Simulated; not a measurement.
Predict the output of the script below (unnamed code through its Python package).

The script, `c4h7nse.py`:
```python
"""Single point of C4H7NSe in a Gaussian basis."""

from pathlib import Path
import json

import dft as az
from ase import Atoms
import numpy as np


def main() -> None:
    atoms = Atoms(["N", "C", "C", "C", "C", "Se", "H", "H", "H", "H", "H", "H", "H"], positions=[
        (3.5396, 0.7108, -0.1259),
        (2.4417, 0.5255, 0.1893),
        (1.0498, 0.2908, 0.5892),
        (0.2367, -0.2401, -0.5966),
        (-1.2142, -0.5374, -0.2098),
        (-2.2214, 1.1049, 0.1011),
        (1.0386, -0.4471, 1.4195),
        (0.6225, 1.248, 0.9543),
        (0.2523, 0.4958, -1.4306),
        (0.7007, -1.1829, -0.962),
        (-1.2518, -1.1743, 0.6997),
        (-1.7051, -1.0887, -1.0396),
        (-3.4895, 0.2947, 0.4113),
    ])
    c4h7nse = az.Crystal.molecule_from_ase(atoms)

    setup = (
        c4h7nse.calculation()
        .basis(gaussian="cc-pVDZ")
        .correlation("MP2")
        .forces()
        .orbitals()
    )
    result = setup.run(runs_dir="c4h7nse_runs")
    summary = result.report

    for key in ("converged", "free_energy_ev", "reference_energy_ev", "n_frozen", "n_occupied", "n_virtual"):
        print(f"{key:22s} {summary[key]}")

    print("correlation energy", round(summary["free_energy_ev"] - summary["reference_energy_ev"], 5), "eV")
    cluster = summary["correlation"].get("coupled_cluster")
    if cluster:
        print("cycles", cluster["cycles"], " T1 diagnostic", round(cluster["t1_diagnostic"], 4), " largest double", round(cluster["largest_double"], 4))

    symbols = [site.symbol for site in c4h7nse.cartesian_sites]
    forces = np.array(summary["forces_ev_ang"])
    print("largest force", round(float(np.linalg.norm(forces, axis=1).max()), 4), "eV/A, rms", round(float(np.sqrt((forces ** 2).mean())), 4))

    charges = summary["charge_distribution"]
    print("dipole moment", round(4.803205 * float(np.linalg.norm(charges["dipole_moment_e_ang"])), 3), "D")
    print("Mulliken:", [(s, round(q, 3)) for s, q in zip(symbols, charges["mulliken_charges_e"])])

    lines = Path(summary["orbitals_path"]).read_text().splitlines()
    field_of = lambda key: [line.split("=")[1].strip() for line in lines if line.startswith(key)]
    orbitals = [(27.211386 * float(e), s, float(n)) for e, s, n in zip(field_of("Ene="), field_of("Spin="), field_of("Occup="))]
    homo = max(e for e, _, n in orbitals if n > 0.5)
    lumo = min(e for e, _, n in orbitals if n < 0.5)
    print(f"HOMO {homo:.3f} eV, LUMO {lumo:.3f} eV, gap {lumo - homo:.3f} eV")
    with open("c4h7nse.json", "w") as handle:
        json.dump({k: summary[k] for k in ("free_energy_ev", "reference_energy_ev", "n_occupied", "n_virtual")}, handle, indent=1)


if __name__ == "__main__":
    main()
```

```console
$ python c4h7nse.py
converged              True
free_energy_ev         -71039.46402208594
reference_energy_ev    -71016.5569693092
n_frozen               14
n_occupied             [22, 22]
n_virtual              [96, 96]
correlation energy -22.90705 eV
largest force 3.1562 eV/A, rms 0.7902
dipole moment 3.975 D
Mulliken: [('N', -0.078), ('C', -0.109), ('C', -0.042), ('C', -0.094), ('C', -0.196), ('Se', -0.028), ('H', 0.09), ('H', 0.101), ('H', 0.072), ('H', 0.069), ('H', 0.074), ('H', 0.083), ('H', 0.058)]
HOMO -9.443 eV, LUMO 2.918 eV, gap 12.360 eV
```

It writes `c4h7nse.json`:
```json
{
 "free_energy_ev": -71039.46402208594,
 "reference_energy_ev": -71016.5569693092,
 "n_occupied": [
  22,
  22
 ],
 "n_virtual": [
  96,
  96
 ]
}
```

What to keep in mind:
- Total energies depend on the basis set; only differences at equal settings carry meaning.
- The geometry is a force-field or estimated start, not a minimum of this method, and the basis set is short of its limit.
- Levels such as HOMO and LUMO are orbital energies: in Hartree-Fock the gap is too wide and the LUMO hangs on the basis.
- Inner cores stay frozen; a filled d shell under the valence of the heavier atoms is correlated with it.
- Finished in 8.2 s on 1 thread of Intel(R) Xeon(R) 6975P-C (Granite Rapids) (shared host), peak memory 0.46 GiB.

(Lines on the test bed's own set-up are left out of the output.)
